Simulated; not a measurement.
# GaPO4 (gallium phosphate): the structure under pressure, part 2 of 4

The task, for GaPO4 (gallium phosphate): follow the structure under pressure.

DFT r2SCAN, scalar-relativistic, plane waves, PAW.

**3. Relaxing cell and atoms: 10 GPa**

It takes the final geometry of step 2.

The input, input.yaml:

```yaml
crystal:
  lattice:
    - [2.5955409427, 3.8357723306, 0.0]
    - [-2.5955409427, 3.8357723306, 0.0]
    - [0.0, 0.0, 6.204712815]
  atoms:
    - { symbol: Ga, position: [0.0, 0.0, 0.0] }
    - { symbol: Ga, position: [0.0, 0.0, 0.5] }
    - { symbol: P, position: [0.3477875517, 0.3477875517, 0.25] }
    - { symbol: P, position: [0.6522124483, 0.6522124483, 0.75] }
    - { symbol: O, position: [0.2411338367, 0.2411338367, 0.0452040506] }
    - { symbol: O, position: [0.7588661633, 0.7588661633, 0.5452040506] }
    - { symbol: O, position: [0.2411338367, 0.2411338367, 0.4547959494] }
    - { symbol: O, position: [0.7588661633, 0.7588661633, 0.9547959494] }
    - { symbol: O, position: [0.7126420886, 0.2224391472, 0.25] }
    - { symbol: O, position: [0.2873579114, 0.7775608528, 0.75] }
    - { symbol: O, position: [0.2224391472, 0.7126420886, 0.25] }
    - { symbol: O, position: [0.7775608528, 0.2873579114, 0.75] }
scf:
  occupations: { method: fixed }
output:
  forces: true
  stress: true
  eigenvalues: true
hamiltonian:
  xc: r2scan
kpoints:
  mp_grid: { grid: [5, 5, 4] }
basis:
  ecutwfc: 600
relax:
  f_tol: 0.004
  max_steps: 80
  cell: { stress_tol: 0.05, p_target: 10.0 }
```

On the command line:

```bash
> dft run input.yaml --threads 8 --pin off --max-ram 16384MiB --backend cpu --events-out ev --progress --plain --runs-dir out
```

Standard output:

```text
Warning: RAYON_NUM_THREADS=8 ignored (pool sized by the plan → 8); use --threads N
Engine: dft, aarch64-unknown-linux-gnu
Pseudopotentials: kind: paw
Pseudopotential: Ga, paw, valence charge 13, recommended cutoff 500 eV (meta_gga), Ga.paw
Pseudopotential: P, paw, valence charge 5, recommended cutoff 500 eV (meta_gga), P.paw
Pseudopotential: O, paw, valence charge 6, recommended cutoff 500 eV (meta_gga), O.paw
Functional definition: r2SCAN
  parameter k0 = 0.174
  parameter k1 = 0.065
  parameter a1 = 4.9479
  exchange = r2scan_x(k0 = k0, k1 = k1, a1 = a1)
  correlation = r2scan_c
Crystal: 12 atoms, lattice volume = 123.547 Å³
Basis set: ecut = 600 eV, 4161 PW (Γ), exchange–correlation on 160×160×200 points (64 copies of the dense FFT grid, shifted against one another)
Bands: 54, of which v1, the nominal top of the filled ones, is band 42 counted from 1 (41 counted from 0)
Symmetry: 8 space group operations
Space group: Cmcm (ITA 63), of the structure as read, at distance tolerance 5.0e-5 Å
k-points: 27 of 100
Non-local potential: Ga, projectors of the file, l = 0: 2, l = 1: 2, l = 2: 3, l = 3: 1
Non-local potential: P, projectors of the file, l = 0: 2, l = 1: 2, l = 2: 2
Non-local potential: O, projectors of the file, l = 0: 2, l = 1: 2, l = 2: 1
PAW form: soft (Blöchl's): semilocal exchange-correlation on the pseudo side does not see the compensation charge
PAW frozen core: Ga, regenerated for the run's functional (the file was generated under x = pbe(κ = 0.804, μ = 0.2195149727645171), c = pbe(β = 0.06672455060314922))
PAW frozen core: P, regenerated for the run's functional (the file was generated under x = pbe(κ = 0.804, μ = 0.2195149727645171), c = pbe(β = 0.06672455060314922))
PAW frozen core: O, regenerated for the run's functional (the file was generated under x = pbe(κ = 0.804, μ = 0.2195149727645171), c = pbe(β = 0.06672455060314922))
PAW one-centre angular grid: Ga, 590 points (default); XC on 160 Gauss nodes
PAW one-centre angular grid: P, 302 points (default); XC on 160 Gauss nodes
PAW one-centre angular grid: O, 302 points (default); XC on 160 Gauss nodes
Initial density: superposition of atomic densities (neutral atoms: chi_scale 0, normalization atom), corrected by the library's trained network
Initial wavefunctions: pseudopotential atomic-orbital guess
Functional: x = r2scan, c = r2scan; τ floored in thin density (d = 2e-4 eV/Å³)
SCF iter   1: F=—  HF=-13653.922964 eV  |F-HF|=—  |Δ(HF+E_count)|=         —  Δρ=1.21e-2  dr2=1.22e-1  dr2_τ=1.01e0  ethr=1.77e-3  ⟨swp⟩=5.0  Hψ=5946  notcnv=0  defer=268
preconditioner: auto → Resta (q_TF=auto, 2.558 Å⁻¹)  ε∞=3.5  [insulator: Δε(μ)=4.197 eV  Ē_g=19.279 eV  n_scr=32 (ndim 8)  ℏωp=30.6 eV  f_vac=0.054  ε∞_Penn≈3.5]
SCF iter   2: F=—  HF=-13654.159240 eV  |F-HF|=—  |Δ(HF+E_count)|=   2.36e-1  Δρ=6.52e-3  dr2=2.94e-2  dr2_τ=2.17e-3  ethr=1.45e-4  ⟨swp⟩=3.0  Hψ=2937  notcnv=0  defer=270
SCF iter   3: F=—  HF=-13654.157179 eV  |F-HF|=—  |Δ(HF+E_count)|=   2.06e-3  Δρ=2.35e-3  dr2=2.84e-3  dr2_τ=3.03e-4  ethr=3.50e-5  ⟨swp⟩=2.2  Hψ=2264  notcnv=0  defer=270
SCF iter   4: F=—  HF=-13654.156323 eV  |F-HF|=—  |Δ(HF+E_count)|=   8.56e-4  Δρ=3.96e-4  dr2=1.97e-4  dr2_τ=6.37e-5  ethr=3.38e-6  ⟨swp⟩=2.3  Hψ=2275  notcnv=0  defer=270
SCF iter   5: F=—  HF=-13654.156305 eV  |F-HF|=—  |Δ(HF+E_count)|=   1.76e-5  Δρ=1.61e-4  dr2=2.64e-5  dr2_τ=4.37e-6  ethr=2.35e-7  ⟨swp⟩=2.0  Hψ=2410  notcnv=0  defer=268
SCF iter   6: F=—  HF=-13654.156249 eV  |F-HF|=—  |Δ(HF+E_count)|=   5.61e-5  Δρ=4.11e-5  dr2=2.23e-6  dr2_τ=2.52e-7  ethr=3.14e-8  ⟨swp⟩=2.0  Hψ=2352  notcnv=0  defer=263
SCF iter   7: F=—  HF=-13654.156249 eV  |F-HF|=—  |Δ(HF+E_count)|=   2.76e-8  Δρ=2.35e-5  dr2=5.34e-7  dr2_τ=7.86e-8  ethr=2.65e-9  ⟨swp⟩=2.0  Hψ=2396  notcnv=0  defer=263
SCF iter   8: F=-13654.156249 eV  HF=-13654.156249 eV  |F-HF|=1.03e-8  |Δ(HF+E_count)|=   2.08e-8  Δρ=4.45e-6  dr2=3.09e-8  dr2_τ=1.96e-9  ethr=1.19e-10  ⟨swp⟩=14.3  Hψ=9576  notcnv=0
SCF 1 converged in 8 iterations: F = -13654.156249 eV  dr2 = 3.09e-8
relax step   1: F+E_penalty+E_count = -13654.15624917 eV  Δ(F+E_penalty+E_count) = +0.000e0 eV  max|allowed force component| = 1.542e-3 eV/Å  Δτ_max = 0.0000 Å  P = +0.014 GPa  Ω = 123.547 Å³  (8 SCF iters, dr2 threshold 1.00e-7 eV, accepted)
Crystal: 12 atoms, lattice volume = 117.288 Å³
Basis set: ecut = 600 eV, 3877 PW (Γ), exchange–correlation on 160×160×200 points (64 copies of the dense FFT grid, shifted against one another)
Initial density: handed on by an earlier stage of this run
Initial wavefunctions: those handed on with the density
iter 1 solved again at ethr=1.33e-4 eV; its pass at ethr=3.10e-3 eV (dr2=1.11e-1 eV) is discarded
SCF iter   1: F=—  HF=-13654.306291 eV  |F-HF|=—  |Δ(HF+E_count)|=         —  Δρ=1.43e-2  dr2=1.12e-1  dr2_τ=1.35e0  ethr=1.33e-4  ⟨swp⟩=1.7  Hψ=6662  notcnv=0  defer=270
preconditioner: auto → Resta (q_TF=auto, 2.581 Å⁻¹)  ε∞=3.6  [insulator: Δε(μ)=4.416 eV  Ē_g=19.589 eV  n_scr=32 (ndim 8)  ℏωp=31.4 eV  f_vac=0.033  ε∞_Penn≈3.6]
SCF iter   2: F=—  HF=-13654.015946 eV  |F-HF|=—  |Δ(HF+E_count)|=   2.90e-1  Δρ=8.06e-3  dr2=3.05e-2  dr2_τ=2.94e-3  ethr=1.33e-4  ⟨swp⟩=2.9  Hψ=2532  notcnv=0  defer=270
SCF iter   3: F=—  HF=-13654.021311 eV  |F-HF|=—  |Δ(HF+E_count)|=   5.36e-3  Δρ=1.76e-3  dr2=2.51e-3  dr2_τ=2.74e-4  ethr=3.63e-5  ⟨swp⟩=2.1  Hψ=2265  notcnv=0  defer=270
SCF iter   4: F=—  HF=-13654.020857 eV  |F-HF|=—  |Δ(HF+E_count)|=   4.54e-4  Δρ=5.75e-4  dr2=2.01e-4  dr2_τ=3.68e-5  ethr=2.99e-6  ⟨swp⟩=2.3  Hψ=2379  notcnv=0  defer=270
SCF iter   5: F=—  HF=-13654.020924 eV  |F-HF|=—  |Δ(HF+E_count)|=   6.66e-5  Δρ=2.31e-4  dr2=3.41e-5  dr2_τ=3.79e-6  ethr=2.39e-7  ⟨swp⟩=2.0  Hψ=2410  notcnv=0  defer=269
SCF iter   6: F=—  HF=-13654.020951 eV  |F-HF|=—  |Δ(HF+E_count)|=   2.70e-5  Δρ=7.58e-5  dr2=4.55e-6  dr2_τ=7.05e-7  ethr=4.06e-8  ⟨swp⟩=2.0  Hψ=2384  notcnv=0  defer=270
SCF iter   7: F=-13654.020950 eV  HF=-13654.020950 eV  |F-HF|=1.16e-7  |Δ(HF+E_count)|=   7.87e-7  Δρ=1.71e-5  dr2=2.39e-7  dr2_τ=3.21e-8  ethr=1.43e-9  ⟨swp⟩=15.1  Hψ=9468  notcnv=0
SCF 2 converged in 7 iterations: F = -13654.020950 eV  dr2 = 2.39e-7
relax step   2: F+E_penalty+E_count = -13654.02095027 eV  Δ(F+E_penalty+E_count) = +1.353e-1 eV  max|allowed force component| = 2.421e-1 eV/Å  Δτ_max = 0.0707 Å  P = +6.958 GPa  Ω = 117.288 Å³  energy of the carried Pulay correction = +4.717e-3 eV  (7 SCF iters, dr2 threshold 1.20e-6 eV, accepted)
Crystal: 12 atoms, lattice volume = 114.950 Å³
Basis set: ecut = 600 eV, 3787 PW (Γ), exchange–correlation on 160×160×200 points (64 copies of the dense FFT grid, shifted against one another)
iter 1 solved again at ethr=1.54e-5 eV; its pass at ethr=3.10e-3 eV (dr2=1.29e-2 eV) is discarded
SCF iter   1: F=—  HF=-13653.904294 eV  |F-HF|=—  |Δ(HF+E_count)|=         —  Δρ=3.86e-3  dr2=1.26e-2  dr2_τ=8.58e-2  ethr=1.54e-5  ⟨swp⟩=2.2  Hψ=6525  notcnv=0  defer=270
preconditioner: auto → Resta (q_TF=auto, 2.589 Å⁻¹)  ε∞=3.6  [insulator: Δε(μ)=4.573 eV  Ē_g=19.702 eV  n_scr=32 (ndim 8)  ℏωp=31.7 eV  f_vac=0.031  ε∞_Penn≈3.6]
SCF iter   2: F=—  HF=-13653.905712 eV  |F-HF|=—  |Δ(HF+E_count)|=   1.42e-3  Δρ=1.97e-3  dr2=2.72e-3  dr2_τ=2.16e-4  ethr=1.50e-5  ⟨swp⟩=3.0  Hψ=2511  notcnv=0  defer=270
SCF iter   3: F=—  HF=-13653.905641 eV  |F-HF|=—  |Δ(HF+E_count)|=   7.06e-5  Δρ=6.36e-4  dr2=3.37e-4  dr2_τ=2.13e-5  ethr=3.23e-6  ⟨swp⟩=2.0  Hψ=2259  notcnv=0  defer=270
SCF iter   4: F=—  HF=-13653.905545 eV  |F-HF|=—  |Δ(HF+E_count)|=   9.63e-5  Δρ=2.00e-4  dr2=3.45e-5  dr2_τ=5.28e-6  ethr=4.01e-7  ⟨swp⟩=2.0  Hψ=2258  notcnv=0  defer=263
SCF iter   5: F=—  HF=-13653.905555 eV  |F-HF|=—  |Δ(HF+E_count)|=   1.04e-5  Δρ=7.33e-5  dr2=3.76e-6  dr2_τ=3.44e-7  ethr=4.11e-8  ⟨swp⟩=2.1  Hψ=2347  notcnv=0  defer=270
SCF iter   6: F=-13653.905557 eV  HF=-13653.905557 eV  |F-HF|=1.66e-7  |Δ(HF+E_count)|=   2.04e-6  Δρ=1.98e-5  dr2=2.92e-7  dr2_τ=4.70e-8  ethr=1.43e-9  ⟨swp⟩=13.6  Hψ=9307  notcnv=0
SCF 3 converged in 6 iterations: F = -13653.905557 eV  dr2 = 2.92e-7
relax step   3: F+E_penalty+E_count = -13653.90555733 eV  Δ(F+E_penalty+E_count) = +1.154e-1 eV  max|allowed force component| = 2.626e-1 eV/Å  Δτ_max = 0.0184 Å  P = +10.542 GPa  Ω = 114.950 Å³  energy of the carried Pulay correction = +6.546e-3 eV  (6 SCF iters, dr2 threshold 1.20e-6 eV, accepted)
[... 8 lines left out ...]
relax step   4: F+E_penalty+E_count = -13653.90890283 eV  Δ(F+E_penalty+E_count) = -3.346e-3 eV  max|allowed force component| = 2.165e-1 eV/Å  Δτ_max = 0.0041 Å  P = +10.454 GPa  Ω = 114.942 Å³  energy of the carried Pulay correction = +6.553e-3 eV  (4 SCF iters, dr2 threshold 1.20e-6 eV, accepted)
[... 11 lines left out ...]
relax step   5: F+E_penalty+E_count = -13653.89837304 eV  Δ(F+E_penalty+E_count) = +1.053e-2 eV  max|allowed force component| = 2.879e-1 eV/Å  Δτ_max = 0.0170 Å  P = +9.753 GPa  Ω = 114.783 Å³  energy of the carried Pulay correction = +6.674e-3 eV  (6 SCF iters, dr2 threshold 1.20e-6 eV, rejected (line search))
[... 13 lines left out ...]
relax step   6: F+E_penalty+E_count = -13653.91410655 eV  Δ(F+E_penalty+E_count) = -5.204e-3 eV  max|allowed force component| = 1.205e-2 eV/Å  Δτ_max = 0.0092 Å  P = +10.008 GPa  Ω = 114.973 Å³  energy of the carried Pulay correction = +6.527e-3 eV  (9 SCF iters, accepted)
[... 11 lines left out ...]
relax step   7: F+E_penalty+E_count = -13653.91075948 eV  Δ(F+E_penalty+E_count) = +3.347e-3 eV  max|allowed force component| = 2.485e-3 eV/Å  Δτ_max = 0.0023 Å  P = +9.994 GPa  Ω = 114.917 Å³  energy of the carried Pulay correction = +6.571e-3 eV  (6 SCF iters, dr2 threshold 9.08e-9 eV, accepted)
Basis set: ecut = 600 eV, 3783 PW (Γ), exchange–correlation on 160×160×192 points (64 copies of the dense FFT grid, shifted against one another)
Initial wavefunctions: pseudopotential atomic-orbital guess (no wavefunctions were taken with the density)
iter 1 solved again at ethr=1.19e-7 eV; its pass at ethr=3.10e-3 eV (dr2=1.00e-4 eV) is discarded
SCF iter   1: F=—  HF=-13653.904884 eV  |F-HF|=—  |Δ(HF+E_count)|=         —  Δρ=2.34e-4  dr2=5.10e-6  dr2_τ=4.69e-5  ethr=1.19e-7  ⟨swp⟩=3.7  Hψ=10056  notcnv=0  defer=270
preconditioner: auto → Resta (q_TF=auto, 2.589 Å⁻¹)  ε∞=3.6  [insulator: Δε(μ)=4.554 eV  Ē_g=19.649 eV  n_scr=32 (ndim 8)  ℏωp=31.7 eV  f_vac=0.032  ε∞_Penn≈3.6]
SCF iter   2: F=—  HF=-13653.905016 eV  |F-HF|=—  |Δ(HF+E_count)|=   1.32e-4  Δρ=1.23e-4  dr2=1.43e-6  dr2_τ=3.25e-6  ethr=6.07e-9  ⟨swp⟩=2.6  Hψ=2420  notcnv=0  defer=270
SCF iter   3: F=—  HF=-13653.905022 eV  |F-HF|=—  |Δ(HF+E_count)|=   5.99e-6  Δρ=7.81e-6  dr2=2.77e-8  dr2_τ=1.27e-8  ethr=1.71e-9  ⟨swp⟩=2.0  Hψ=2423  notcnv=0  defer=270
SCF iter   4: F=—  HF=-13653.905022 eV  |F-HF|=—  |Δ(HF+E_count)|=   6.77e-9  Δρ=1.50e-6  dr2=9.96e-10  dr2_τ=3.89e-10  ethr=3.30e-11  ⟨swp⟩=2.0  Hψ=2394  notcnv=0  defer=270
SCF iter   5: F=—  HF=-13653.905022 eV  |F-HF|=—  |Δ(HF+E_count)|=   2.23e-9  Δρ=3.99e-7  dr2=9.17e-11  dr2_τ=1.27e-11  ethr=1.00e-12  ⟨swp⟩=16.6  Hψ=10032  notcnv=0
SCF iter   6: F=-13653.905022 eV  HF=-13653.905022 eV  |F-HF|=3.27e-11  |Δ(HF+E_count)|=  1.82e-11  Δρ=1.34e-7  dr2=2.10e-11  dr2_τ=2.93e-12  ethr=1.00e-12  ⟨swp⟩=4.9  Hψ=5101  notcnv=0
SCF 8 converged in 6 iterations: F = -13653.905022 eV  dr2 = 2.10e-11
relax step   8: F+E_penalty+E_count = -13653.90502158 eV  Δ(F+E_penalty+E_count) = +5.738e-3 eV  max|allowed force component| = 2.411e-3 eV/Å  Δτ_max = 0.0000 Å  P = +9.965 GPa  Ω = 114.917 Å³  stress off target by 4.78e-2 GPa  SCF on the basis re-selected at this cell (its energy is not comparable with the rows above)  (6 SCF iters)
basis re-selected at this cell: Δ(F+E_penalty+E_count) = +5.738e-3 eV, ΔP = -0.029 GPa vs the last step (what re-selecting the basis moved, of the pressure what is left beyond the Pulay correction that the steps carried, after the strain that the cell walked since its last selection, with what the two solves' SCF thresholds leave and, on support functions, any second-order correction that the steps lacked; it is no measure of the basis error at this ecutwfc). The dense FFT grid was sized anew with the basis: this SCF ran on 40×40×48 points, the steps before it on 40×40×50, so part of this shift can come from that change (see relax.cell in the input reference). This SCF's stress stands 4.78e-2 GPa from its target on what of the cell is left free (relax.cell.stress_tol is 5.00e-2 GPa) and its largest allowed force component is 2.41e-3 eV/Å (relax.f_tol is 4.00e-3 eV/Å): within both
SCF converged after 6 iterations
Free energy (F): -13653.905022 eV
Harris-Foulkes:  -13653.905022 eV  (|F-HF|=3.27e-11)
Internal energy: -13653.905022 eV  (E = F + TS)
E sigma→0 (E₀):  -13653.905022 eV
Fermi energy:    7.291316 eV
--- Per-component energies (eV) ---
  E_band       = -172.961221
  E_kinetic    = 1830.975260
  E_local      = -6911.018660  (includes V_loc(G=0)·N_el)
  E_nonlocal   = 1317.495261
  E_hartree    = 2919.672969
  E_xc         = -833.771402
  E_vxc        = -1103.495840  (∫ρ·V_xc dr)
  E_paw        = -6471.181261  (= ΣΔE_a)
  E_vpaw       = -1213.749577  (= ΣTr[D̂ρ^β])
  E_aug_tail   = 0.005055  (compensation charges beyond the density's cutoff)
  E_vtau       = 67.481174  (kinetic-family band-sum trace: ∫τ·v_τ [+ j·A + Jᵃ·Aᵃ] dr)
  E_ewald      = -5504.338892
  E_core_change = -1.743351  (= ΣΔE_core)
  E_smearing   = -0.000000  (= −TS)
  E_closure    = 0.000000  (closes the sum)
  Σ components = -13653.905022   (vs F -13653.905022, Δ=0.00e0)
--- Forces (eV/Å), atoms counted from 1 ---
  atom   1  Ga     0.00000000     0.00000000    -0.00000000
  atom   2  Ga     0.00000000     0.00000000     0.00000000
  atom   3  P      0.00000000     0.00002899    -0.00000000
  atom   4  P      0.00000000    -0.00002899     0.00000000
  atom   5  O     -0.00000000    -0.00174244    -0.00166908
  atom   6  O     -0.00000000     0.00174244    -0.00166908
  atom   7  O     -0.00000000    -0.00174244     0.00166908
  atom   8  O     -0.00000000     0.00174244     0.00166908
  atom   9  O      0.00167837    -0.00241135     0.00000000
  atom  10  O     -0.00167837     0.00241135    -0.00000000
  atom  11  O     -0.00167837    -0.00241135    -0.00000000
  atom  12  O      0.00167837     0.00241135     0.00000000
  max |Σ_I F_I| component: 5.20e-18 eV/Å
--- Stress (GPa, compression-positive) ---
        9.961303       0.000000       0.000000
        0.000000       9.952216      -0.000000
        0.000000      -0.000000       9.980227
  P = ⅓ Tr σ = 9.9646 GPa (99.646 kbar)
--- Band table (eV; the first three rows and the last of 27) ---
  k-point 0: bands = ["-15.4024", "-14.5805", "-12.5762", "-12.4730", "-12.4715", "-12.1533", "-12.0815", "-11.7577", "-6.4269", "-6.3734", "-6.3053", "-6.1890", "-6.1747", "-6.0866", "-6.0621", "-6.0506", "-6.0208", "-5.9730", "-3.4028", "-2.1849", "0.4697", "0.7924", "0.8192", "0.9940", "1.3220", "1.9664", "2.3876", "2.5952", "3.0167", "3.7940", "4.0982", "4.3642", "4.5387", "5.1347", "5.3586", "5.5214", "5.7054", "5.7541", "5.7995", "6.8201", "6.8910", "7.0306", "11.8457", "15.5451", "16.0742", "16.2611", "16.3213", "17.5522", "18.0548", "18.1854", "18.8415", "19.5101", "19.5748", "19.7156"]
  k-point 1: bands = ["-15.3061", "-14.7364", "-12.4725", "-12.4715", "-12.4381", "-12.1527", "-12.0773", "-11.8466", "-6.3735", "-6.3254", "-6.2612", "-6.1735", "-6.1707", "-6.1120", "-6.0945", "-6.0681", "-6.0477", "-6.0290", "-3.2828", "-2.4588", "0.4264", "0.6602", "0.9745", "1.2185", "1.2224", "2.0681", "2.5528", "3.0029", "3.3106", "3.7478", "3.8882", "4.3550", "4.4367", "4.9783", "4.9834", "5.3334", "5.5387", "5.6562", "5.9046", "6.6218", "6.9772", "7.0388", "12.4296", "15.0571", "16.0454", "16.8257", "16.9001", "17.6634", "17.7855", "18.4410", "18.9987", "19.2997", "19.3974", "19.4193"]
  k-point 2: bands = ["-15.0484", "-15.0484", "-12.4717", "-12.4717", "-12.2044", "-12.2044", "-12.0286", "-12.0286", "-6.2486", "-6.2486", "-6.2130", "-6.2130", "-6.1661", "-6.1661", "-6.1027", "-6.1027", "-6.0939", "-6.0939", "-2.9363", "-2.9363", "0.4563", "0.4563", "1.0467", "1.0467", "1.9193", "1.9193", "3.0290", "3.0290", "3.8679", "3.8679", "3.9281", "3.9281", "4.2692", "4.2692", "5.0259", "5.0259", "5.4772", "5.4772", "6.2631", "6.2631", "7.0295", "7.0295", "13.7057", "13.7057", "17.0432", "17.0432", "17.3665", "17.3665", "18.1883", "18.1883", "18.7777", "18.7777", "19.4903", "19.4903"]
  k-point 26: bands = ["-14.6398", "-14.6398", "-12.8366", "-12.8366", "-12.4348", "-12.4348", "-12.1087", "-12.1087", "-6.4364", "-6.4364", "-6.2194", "-6.2194", "-6.1559", "-6.1559", "-6.0898", "-6.0898", "-6.0773", "-6.0773", "-1.4056", "-1.4056", "-0.3928", "-0.3928", "1.1291", "1.1291", "1.9660", "1.9660", "2.5543", "2.5543", "2.7273", "2.7273", "4.1612", "4.1612", "4.9562", "4.9562", "5.3153", "5.3153", "5.8101", "5.8101", "6.3406", "6.3406", "6.7930", "6.7930", "14.2149", "14.2149", "16.6991", "16.6991", "17.5874", "17.5874", "18.5891", "18.5891", "19.1089", "19.1089", "19.5415", "19.5415"]
--- Relaxed structure (7 steps of the walk, 6 accepted, 1 SCFs on fresh bases) ---
  F+E_penalty+E_count = -13653.90502158 eV   max|allowed force component| = 2.411e-3 eV/Å   (the final SCF, on the basis selected at the relaxed cell)
  cell:  # Å, volume = 114.9174 Å³
    - [2.5724823799535557, 3.7251413729141305, 1.590420891317925e-33]
    - [-2.5724823799535557, 3.7251413729141305, -3.667354473973666e-34]
    - [2.339318331683285e-33, 9.897116018660053e-34, 5.995985361331574]
  atoms:
    - { symbol: Ga, position: [-9.57850099358545e-21, -3.046436248490304e-20, -9.901847988674706e-20] }
    - { symbol: Ga, position: [-9.578500993585242e-21, -3.0464362484902824e-20, 0.5] }
    - { symbol: P, position: [0.3550577900032996, 0.3550577900032996, 0.25] }
    - { symbol: P, position: [0.6449422099967004, 0.6449422099967004, 0.75] }
    - { symbol: O, position: [0.24905050764053865, 0.24905050764053865, 0.0366932257053856] }
    - { symbol: O, position: [0.7509494923594613, 0.7509494923594613, 0.5366932257053856] }
    - { symbol: O, position: [0.24905050764053865, 0.24905050764053865, 0.46330677429461453] }
    - { symbol: O, position: [0.7509494923594613, 0.7509494923594613, 0.9633067742946144] }
    - { symbol: O, position: [0.7233665068004065, 0.2318635476571616, 0.25] }
    - { symbol: O, position: [0.2766334931995934, 0.7681364523428383, 0.75] }
    - { symbol: O, position: [0.2318635476571616, 0.7233665068004065, 0.25] }
    - { symbol: O, position: [0.7681364523428383, 0.2766334931995934, 0.75] }
```

Run time: 36 s. Hardware: 8 threads of Arm Neoverse V2, shared host; peak memory 1.2 GiB.

The steps of the relaxation:

| step | E - E(step 1) (eV/cell) | largest force component (eV/Å) | pressure (GPa) | volume (Å³) |
| --- | --- | --- | --- | --- |
| 1 | 0.0000 | 0.0015 | 0.01 | 123.55 |
| 2 | 0.1353 | 0.2421 | 6.96 | 117.29 |
| 3 | 0.2507 | 0.2626 | 10.54 | 114.95 |
| 4 | 0.2473 | 0.2165 | 10.45 | 114.94 |
| 5 | 0.2579 | 0.2879 | 9.75 | 114.78 |
| 6 | 0.2421 | 0.0121 | 10.01 | 114.97 |
| 7 | 0.2455 | 0.0025 | 9.99 | 114.92 |
| 8 | 0.2512 | 0.0024 | 9.96 | 114.92 |

Step 1 is the start. Step 8 repeats the geometry before it on a plane-wave basis chosen anew for that cell, so its energy need not be comparable with the rows above. Step 5 was tried and not accepted.

Lengths and angles in the start's conventional setting:

«Before» is this run's own start.

|  | before | after | change |
| --- | --- | --- | --- |
| a (Å) | 5.191 | 5.145 | -0.9 % |
| b (Å) | 7.672 | 7.450 | -2.9 % |
| c (Å) | 6.205 | 5.996 | -3.4 % |
| volume (Å³/atom) | 10.30 | 9.58 | -7.0 % |
| shortest distance (Å) | 1.511 | 1.503 | -0.5 % |
| space group (0.01 Å) | Cmcm | Cmcm | same |

The run keeps the 8 symmetry operations of the start, so it could not have lowered the symmetry.

(Continued in part 3 of 4.)
